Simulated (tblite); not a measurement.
# CH4O2Sn (SMILES O=[CH][SnH2][OH]): GFN1-xTB

What is the electronic atomisation energy of CH4O2Sn at GFN1-xTB? 

Program for the calculation: tblite 0.8.0.

17 further runs of the same task are left out: 17 set aside as unsound or not needed.

### 1 The structure to begin with

The species is CH4O2Sn (8 atoms), meant as a singlet with charge 0. As SMILES, `O=[CH][SnH2][OH]`. Geometry: optimised at GFN1-xTB. This is one conformer, not always the lowest.

Bond lengths: O1–C2 1.191 Å, C2–Sn3 2.196 Å, Sn3–O4 1.951 Å, C2–H5 1.102 Å, Sn3–H6 1.673 Å, Sn3–H7 1.676 Å, O4–H8 0.949 Å. Angles: O1–C2–Sn3 117.3°, C2–Sn3–O4 106.3°, O1–C2–H5 122.4°, Sn3–C2–H5 120.3°, C2–Sn3–H6 124.6°, C2–Sn3–H7 109.8°, O4–Sn3–H6 93.4°, O4–Sn3–H7 103.7°, Sn3–O4–H8 136.2°, H6–Sn3–H7 114.9°.

### 2 The harmonic vibrations at GFN1-xTB

Contents of molecule.xyz:

```xyz
8
start geometry
O      0.191326     0.532853    -2.341850
C     -0.435672     0.741218    -1.350653
Sn     0.514815     0.241732     0.564514
O     -0.465124    -1.285524     1.280446
H     -1.464807     1.134912    -1.374756
H      0.345985     1.134289     1.969365
H      2.053537    -0.364833     0.293633
H     -0.740069    -2.134648     0.959291
```

Contents of job.py:

```python
"""GFN1-xTB harmonic vibrations"""
import json
import numpy as np
from tblite.interface import Calculator
from tblite.interface import symbols_to_numbers
from ase.data import atomic_masses

symbols = list(map(str, np.loadtxt("molecule.xyz", skiprows=2, usecols=0, dtype=str, ndmin=1)))
numbers = np.array(symbols_to_numbers(symbols))
positions = np.loadtxt("molecule.xyz", skiprows=2, usecols=(1, 2, 3), ndmin=2) / 0.52917721

calc = Calculator("GFN1-xTB", numbers, positions, charge=0, uhf=0)
calc.set("verbosity", 0)
calc.set("accuracy", 0.01)
sp = calc.singlepoint()
h = 0.005  # bohr
n = positions.size
H, D = np.zeros((n, n)), np.zeros((n, 3))
for a in range(n):
    g, d = [], []
    for sign in (1, -1):
        x = positions.ravel().copy()
        x[a] += sign * h
        calc.update(x.reshape(-1, 3))
        y = calc.singlepoint()
        g.append(y.get('gradient').ravel())
        d.append(y.get('dipole'))
    H[a], D[a] = (g[0] - g[1]) / (2 * h), (d[0] - d[1]) / (2 * h)
mass = np.repeat(atomic_masses[numbers], 3)
H = (H + H.T) / 2 / np.sqrt(np.outer(mass, mass))
# project out translations and rotations
com = positions - atomic_masses[numbers] @ positions / atomic_masses[numbers].sum()
T = [np.tile(v, len(numbers)) for v in np.eye(3)] + [np.cross(com, v).ravel() for v in np.eye(3)]
U, sv, _ = np.linalg.svd((np.array(T) * np.sqrt(mass)).T)
Q = U[:, (sv > 1e-3 * sv.max()).sum():]
w, V = np.linalg.eigh(Q.T @ H @ Q)
freq = np.sign(w) * np.sqrt(np.abs(w)) * 5140.487
inten = (((Q @ V).T / np.sqrt(mass)) @ D) ** 2
inten = inten.sum(axis=1) * 974.88
print(f"E = {sp.get('energy'):.8f} Eh, max gradient {np.abs(sp.get('gradient')).max():.2e} Eh/bohr")
print("mode   frequency/cm^-1   IR/(km/mol)")
for i, (v, s) in enumerate(zip(freq, inten), 1):
    print(f"{i:4d} {v:14.2f} {s:14.3f}")
zpe = freq[freq > 0].sum() / 2 / 219474.63
print(f"imaginary modes: {(freq < -10).sum()}, zero-point energy {zpe:.6f} Eh = {zpe * 627.5095:.4f} kcal/mol")
out = {k: np.asarray(sp.get(k)).tolist() for k in ("energy", "gradient", "charges", "dipole", "orbital-energies", "orbital-occupations")}
out.update(symbols=symbols, positions=(positions * 0.529177210903).tolist(), frequencies=freq.tolist(), intensities=inten.tolist(), zpe=zpe)
json.dump(out, open("results.json", "w"))
```

Command:

```bash
python job.py
```

Log:

```text
E = -16.10035471 Eh, max gradient 5.39e-06 Eh/bohr
mode   frequency/cm^-1   IR/(km/mol)
   1          32.46         28.193
   2         103.58         24.857
   3         164.74         11.752
   4         253.65        249.602
   5         351.63         12.891
   6         405.16        274.249
   7         491.71          7.944
   8         515.41        212.113
   9         560.15         16.967
  10         596.51         80.043
  11         646.82        287.826
  12         751.87         24.909
  13        1330.22        228.167
  14        1712.67        846.772
  15        1853.30        127.004
  16        1906.73        905.832
  17        2871.29        136.983
  18        3809.12         47.329
imaginary modes: 0, zero-point energy 0.041820 Eh = 26.2427 kcal/mol
```

Wall time 0.93 s (1 thread of Intel Xeon at 2.50GHz (Skylake/Cascade Lake), shared host).

### 3 The C atom: a single-point energy at GFN1-xTB

Contents of calc.py:

```python
"""GFN1-xTB single point"""
import json
import numpy as np
from tblite.interface import Calculator

symbols = ["C"]
numbers = np.array([6])
positions = np.array([
    [0.000000, 0.000000, 0.000000],
]) / 0.529177210903  # angstrom to bohr

calc = Calculator("GFN1-xTB", numbers, positions, charge=0, uhf=2)
calc.set("accuracy", 0.1)
calc.add("spin-polarization", 1.0)
res = calc.singlepoint()

print(f"total energy: {res.get('energy') * 27.211386:.8f} eV")
eps = np.atleast_2d(res.get("orbital-energies")) * 27.211386
occ = np.atleast_2d(res.get("orbital-occupations"))
filled = occ.sum(axis=0) if eps.shape[0] == 1 else occ[0]
homo = np.nonzero(filled > 0.5)[0].max()
print(f"HOMO {eps[0, homo]:.4f} eV")
if homo + 1 < eps.shape[1]:
    print(f"LUMO {eps[0, homo + 1]:.4f} eV, gap {eps[0, homo + 1] - eps[0, homo]:.4f} eV")
mu = res.get("dipole") * 2.541746
print(f"|mu|: {np.linalg.norm(mu):.4f} D, components " + " ".join(f"{c:.4f}" for c in mu))
q = res.get("charges")
print("Charges:", " ".join(f"{s}{i + 1}={c:+.4f}" for i, (s, c) in enumerate(zip(symbols, q))))
out = {k: np.asarray(res.get(k)).tolist() for k in ("energy", "gradient", "charges", "dipole", "orbital-energies", "orbital-occupations")}
out.update(symbols=symbols, positions=(positions * 0.529177210903).tolist())
json.dump(out, open("results.json", "w"))
```

Run the same way, it converges to -1.78467 Eh (log not shown).

### 4 The H atom: the energy at GFN1-xTB

Contents of job.py:

```python
"""GFN1-xTB single point with ASE"""
import json
import numpy as np
from ase import Atoms
from ase.units import Bohr
from tblite.ase import TBLite
from ase.units import Hartree
from ase.units import Debye

mol = Atoms(["H"], positions=Bohr * np.array([
    [0.000000, 0.000000, 0.000000],
]))
start = mol.get_positions()

mol.calc = TBLite(
    method="GFN1-xTB",
    multiplicity=2,
    accuracy=0.1,
    spin_polarization=1.0,
    verbosity=0,
)
print(f"Potential energy: {mol.get_potential_energy() / Hartree:.6f} Eh")
print(f"Dipole: {np.linalg.norm(mol.get_dipole_moment()) / Debye:.4f} D")
print("Charges:", np.round(mol.get_charges(), 4))
json.dump(dict(energy=mol.get_potential_energy(), forces=mol.get_forces().tolist(), dipole=mol.get_dipole_moment().tolist(), charges=mol.get_charges().tolist(),
               symbols=mol.get_chemical_symbols(), start=start.tolist(), final=mol.positions.tolist()), open("results.json", "w"))
```

Run the same way, it converges to -0.43724 Eh (log not shown).

### 5 The O atom: a single-point energy at GFN1-xTB

Contents of calc.py:

```python
import json
import numpy as np
from tblite.interface import Calculator
from tblite.interface import symbols_to_numbers

geometry = """
O      0.000000     0.000000     0.000000
"""
lines = [l.split() for l in geometry.strip().splitlines()]
symbols = [l[0] for l in lines]
numbers = np.array(symbols_to_numbers(symbols))
positions = np.array([l[1:4] for l in lines], float) / 0.529177210903

tb = Calculator("GFN1-xTB", numbers, positions, charge=0, uhf=2)
tb.set("accuracy", 0.1)
tb.add("spin-polarization", 1.0)
sp = tb.singlepoint()

print(f"total energy: {sp.get('energy') * 27.211386:.8f} eV")
eps = np.atleast_2d(sp.get("orbital-energies")) * 27.211386
occ = np.atleast_2d(sp.get("orbital-occupations"))
filled = occ.sum(axis=0) if eps.shape[0] == 1 else occ[0]
homo = np.nonzero(filled > 0.5)[0].max()
print(f"HOMO {eps[0, homo]:.4f} eV")
if homo + 1 < eps.shape[1]:
    print(f"LUMO {eps[0, homo + 1]:.4f} eV, gap {eps[0, homo + 1] - eps[0, homo]:.4f} eV")
mu = sp.get("dipole") * 2.541746
print(f"Dipole moment: {np.linalg.norm(mu):.4f} D, components " + " ".join(f"{c:.4f}" for c in mu))
q = sp.get("charges")
print("Charges:", " ".join(f"{s}{i + 1}={c:+.4f}" for i, (s, c) in enumerate(zip(symbols, q))))
out = {k: np.asarray(sp.get(k)).tolist() for k in ("energy", "gradient", "charges", "dipole", "orbital-energies", "orbital-occupations")}
out.update(symbols=symbols, positions=(positions * 0.529177210903).tolist())
json.dump(out, open("results.json", "w"))
```

Run the same way, it converges to -4.40654 Eh (log not shown).

### 6 The Sn atom: the energy at GFN1-xTB

Contents of script.py:

```python
# GFN1-xTB single point
import json
import numpy as np
from tblite.interface import Calculator

symbols = ["Sn"]
numbers = np.array([50])
positions = np.array([
    [0.000000, 0.000000, 0.000000],
]) / 0.52917721  # angstrom to bohr

xtb = Calculator("GFN1-xTB", numbers, positions, charge=0, uhf=2)
xtb.set("accuracy", 0.1)
xtb.add("spin-polarization", 1.0)
wfn = xtb.singlepoint()

print(f"total energy: {wfn.get('energy') * 627.5095:.8f} kcal/mol")
eps = np.atleast_2d(wfn.get("orbital-energies")) * 27.211386
occ = np.atleast_2d(wfn.get("orbital-occupations"))
filled = occ.sum(axis=0) if eps.shape[0] == 1 else occ[0]
homo = np.nonzero(filled > 0.5)[0].max()
print(f"HOMO {eps[0, homo]:.4f} eV")
if homo + 1 < eps.shape[1]:
    print(f"LUMO {eps[0, homo + 1]:.4f} eV, gap {eps[0, homo + 1] - eps[0, homo]:.4f} eV")
mu = wfn.get("dipole") * 2.541746
print(f"dipole: {np.linalg.norm(mu):.4f} D, components " + " ".join(f"{c:.4f}" for c in mu))
q = wfn.get("charges")
print("Charges:", " ".join(f"{s}{i + 1}={c:+.4f}" for i, (s, c) in enumerate(zip(symbols, q))))
out = {k: np.asarray(wfn.get(k)).tolist() for k in ("energy", "gradient", "charges", "dipole", "orbital-energies", "orbital-occupations")}
out.update(symbols=symbols, positions=(positions * 0.529177210903).tolist())
json.dump(out, open("results.json", "w"))
```

Run the same way, it converges to -2.36278 Eh (log not shown).

### 7 Summary of results

At GFN1-xTB:

| quantity | value |
| --- | --- |
| molecule: total energy | -16.10035 Eh |
| molecule: dipole moment | 1.55 D |
| molecule: HOMO energy | -11.53 eV |
| molecule: LUMO energy | -8.64 eV |
| molecule: HOMO–LUMO gap | 2.88 eV |
| molecule: largest force on an atom | 0.000 eV/Å |
| molecule: lowest harmonic wavenumber | 32 cm⁻¹ |
| molecule: highest harmonic wavenumber | 3809 cm⁻¹ |
| molecule: zero-point energy | 109.8 kJ/mol |
| C atom: total energy | -1.78467 Eh |
| C atom: dipole moment | 0.00 D |
| C atom: HOMO energy (as the program lists it) | -11.29 eV |
| C atom: largest force on an atom | 0.000 eV/Å |
| H atom: total energy | -0.43724 Eh |
| H atom: dipole moment | 0.00 D |
| H atom: largest force on an atom | 0.000 eV/Å |
| O atom: total energy | -4.40654 Eh |
| O atom: dipole moment | 0.00 D |
| O atom: HOMO energy (as the program lists it) | -19.40 eV |
| O atom: largest force on an atom | 0.000 eV/Å |
| Sn atom: total energy | -2.36278 Eh |
| Sn atom: dipole moment | 0.00 D |
| Sn atom: HOMO energy (as the program lists it) | -8.28 eV |
| Sn atom: LUMO energy (as the program lists it) | -2.40 eV |
| Sn atom: largest force on an atom | 0.000 eV/Å |
| electronic atomisation energy | 37.847 eV |

In words: Taking the molecule apart into free atoms costs 37.85 eV (3652 kJ/mol), before zero-point energy and without spin-orbit coupling. Tight-binding and semi-empirical models aren't fitted to free atoms, so this value can be far from the true one. All 18 modes (molecule) are real, so the shape is a minimum at this level.
